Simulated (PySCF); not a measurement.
# CH3BrOZn (SMILES [OH][Zn][CH2]Br) at 3 levels

We compute a comparison of 3 runs (PBE0/def2-SVP, B3LYP/6-31G*, PBE0/def2-SVPD) of CH3BrOZn. Input form: a Python script.

Program for the calculation: PySCF 2.14.0.

## (1) Starting point

CH3BrOZn: 7 atoms, total charge 0, spin state singlet. As SMILES, `[OH][Zn][CH2]Br`. The shape comes from GFN2-xTB, which is rough for such elements, and wasn't checked as a minimum.

Bond lengths: O1–Zn2 1.721 Å, Zn2–C3 2.008 Å, C3–Br4 1.941 Å, O1–H5 0.953 Å, C3–H6 1.084 Å, C3–H7 1.084 Å. Angles: O1–Zn2–C3 139.5°, Zn2–C3–Br4 103.0°, Zn2–O1–H5 130.9°, Zn2–C3–H6 115.0°, Zn2–C3–H7 115.1°, Br4–C3–H6 106.4°, Br4–C3–H7 106.5°, H6–C3–H7 109.9°.

## (2) Energy and forces at PBE0/def2-SVP (run 1)

run.py reads:

```python
# [OH][Zn][CH2]Br
import pyscf.grad
from pyscf import gto, dft

mol = gto.M(
    atom='''
O     -3.428284     1.890728    -1.622821
Zn    -0.278130     1.516524    -0.905236
C      2.003677    -0.946753     0.863132
Br    -0.312844    -3.563419     1.975595
H     -4.286126     3.195716    -2.519213
H      3.382799    -1.867012    -0.339622
H      2.918928    -0.225784     2.548145
''',
    unit='bohr',
    verbose=4,
    basis='def2-svp',
    max_memory=1860,
)

mf = dft.RKS(mol, xc='pbe0')
mf.grids.level = 5
mf.conv_tol = 1e-10
mf.kernel()
if not mf.converged:
    mf = mf.newton().run(mf.mo_coeff, mf.mo_occ)

e_tot = mf.e_tot
print('E = %.10f Eh' % e_tot)
grad = mf.Gradients().kernel()
mf.analyze()
```

The run is started by

```bash
OMP_NUM_THREADS=1 python run.py
```

What it wrote:

```text
PySCF version 2.14.0

[... 78 lines left out ...]
converged SCF energy = -4467.34599305402
[... 31 lines left out ...]
MO #8   energy= -37.3193461373918  occ= 2
[... 13 lines left out ...]
MO #22  energy= -2.64937159381812  occ= 2
[... 13 lines left out ...]
MO #36  energy= -0.389297586311368 occ= 2
[... 13 lines left out ...]
MO #50  energy= 0.321353765623154  occ= 0
[... 13 lines left out ...]
MO #64  energy= 0.721780045187761  occ= 0
[... 13 lines left out ...]
MO #78  energy= 1.62511920365095   occ= 0
[... 13 lines left out ...]
MO #92  energy= 3.02886909126666   occ= 0
[... 13 lines left out ...]
MO #106 energy= 6.57335087967315   occ= 0
[... 116 lines left out ...]
Dipole moment(X, Y, Z, Debye):  2.09196,  3.21756, -1.50843
```

Run time: 52 s. Hardware: 1 thread of Intel Xeon at 2.70GHz, shared host; peak memory 1.1 GiB.

## (3) Energy and forces at B3LYP/6-31G(d) (Cartesian functions) (run 2)

input.xyz reads:

```xyz
7
CH3BrOZn
O     -1.814170     1.000530    -0.858760
Zn    -0.147180     0.802510    -0.479030
C      1.060300    -0.501000     0.456750
Br    -0.165550    -1.885680     1.045440
H     -2.268120     1.691100    -1.333110
H      1.790100    -0.987980    -0.179720
H      1.544630    -0.119480     1.348420
```

calc.py reads:

```python
import pyscf.grad
from pyscf import gto, dft

mol = gto.M(
    atom='input.xyz',
    verbose=3,
    max_memory=1860,
    basis='6-31g*',
    cart=True,
)

mf = dft.RKS(mol)
mf.xc = 'b3lyp'
mf.conv_tol = 1e-10
mf.grids.level = 5
mf.kernel()
if not mf.converged:
    mf = mf.newton().run(mf.mo_coeff, mf.mo_occ)

e_final = mf.e_tot
print('E(%s) = %.9f' % ('B3LYP', e_final))
grad = mf.Gradients().kernel()
mf.analyze()
```

The run is started by

```bash
OMP_NUM_THREADS=1 python calc.py
```

What it wrote:

```text
converged SCF energy = -4468.14091923337
[... 17 lines left out ...]
MO #6   energy= -56.3223733677871  occ= 2
[... 12 lines left out ...]
MO #19  energy= -3.20541121604248  occ= 2
[... 12 lines left out ...]
MO #32  energy= -0.46470920048534  occ= 2
[... 12 lines left out ...]
MO #45  energy= 0.0431039578190676 occ= 0
[... 12 lines left out ...]
MO #58  energy= 0.506804241403628  occ= 0
[... 12 lines left out ...]
MO #71  energy= 1.09140436083382   occ= 0
[... 12 lines left out ...]
MO #84  energy= 1.82969744717502   occ= 0
[... 12 lines left out ...]
MO #97  energy= 2.68162058273615   occ= 0
[... 12 lines left out ...]
MO #110 energy= 90.3775420363796   occ= 0
[... 8 lines left out ...]
Dipole moment(X, Y, Z, Debye):  1.90615,  3.11750, -1.48180
```

Run time: 63 s. Hardware: 1 thread of Intel Xeon at 2.70GHz, shared host; peak memory 1.1 GiB.

## (4) Energy and forces at PBE0/def2-SVPD (run 3)

geometry.xyz reads:

```xyz
7

O     -1.814170     1.000530    -0.858760
Zn    -0.147180     0.802510    -0.479030
C      1.060300    -0.501000     0.456750
Br    -0.165550    -1.885680     1.045440
H     -2.268120     1.691100    -1.333110
H      1.790100    -0.987980    -0.179720
H      1.544630    -0.119480     1.348420
```

run.py reads:

```python
import pyscf.grad
from pyscf import gto, dft

mol = gto.M(
    atom='geometry.xyz',
    max_memory=1860,
    spin=0,
    charge=0,
    basis='def2-svpd',
    verbose=4,
)

myscf = dft.RKS(mol, xc='pbe0')
myscf.conv_tol = 1e-10
myscf.grids.level = 5
myscf.kernel()
if not myscf.converged:
    myscf = myscf.newton().run(myscf.mo_coeff, myscf.mo_occ)

e_tot = myscf.e_tot
print('Final energy', e_tot)
grad = myscf.Gradients().kernel()
myscf.analyze()
```

The run is started by

```bash
OMP_NUM_THREADS=1 python run.py
```

What it wrote:

```text
PySCF version 2.14.0

[... 98 lines left out ...]
Two-electron Energy =                 2206.595378178647024
[... 19 lines left out ...]
MO #16  energy= -6.56823330554601  occ= 2
[... 17 lines left out ...]
MO #34  energy= -0.456404880370757 occ= 2
[... 17 lines left out ...]
MO #52  energy= 0.114332497263065  occ= 0
[... 17 lines left out ...]
MO #70  energy= 0.349224632765272  occ= 0
[... 17 lines left out ...]
MO #88  energy= 0.735065403936555  occ= 0
[... 17 lines left out ...]
MO #106 energy= 1.48130474827728   occ= 0
[... 17 lines left out ...]
MO #124 energy= 2.85540419694294   occ= 0
[... 17 lines left out ...]
MO #142 energy= 6.56701209571697   occ= 0
[... 152 lines left out ...]
Dipole moment(X, Y, Z, Debye):  2.29089,  2.98405, -1.34209
```

Run time: 78 s. Hardware: 1 thread of Intel Xeon at 2.70GHz, shared host; peak memory 1.6 GiB.

## (5) The series

| run | level | Cartesian functions | energy (Eh) | dipole moment (D) | HOMO energy (eV) | LUMO energy (eV) | wall time |
| --- | --- | --- | --- | --- | --- | --- | --- |
| 1 | PBE0/def2-SVP | no | -4467.345993 | 4.12 | -6.89 | -1.26 | 52 s |
| 2 | B3LYP/6-31G* (Cartesian functions) | yes | -4468.140919 | 3.94 | -6.72 | -1.72 | 63 s |
| 3 | PBE0/def2-SVPD | no | -4467.380273 | 3.99 | -7.19 | -1.74 | 78 s |

## (6) Summary of results

| quantity | value |
| --- | --- |
| run 3: total energy | -4467.38027 Eh |
| run 3: dipole moment | 3.99 D |
| run 3: HOMO energy | -7.19 eV |
| run 3: LUMO energy | -1.74 eV |
| run 3: HOMO–LUMO gap | 5.45 eV |
| run 3: largest force on an atom | 2.245 eV/Å |

**Reading.** The dipole moment (its size) runs from 3.94 D (B3LYP/6-31G*) to 4.12 D (PBE0/def2-SVP). The two ends differ in method and basis. The HOMO–LUMO gap runs from 5.00 eV (B3LYP/6-31G*) to 5.62 eV (PBE0/def2-SVP). Totals of different functionals can't be ranked against each other. All runs together took 3.2 min, the longest 78 s.
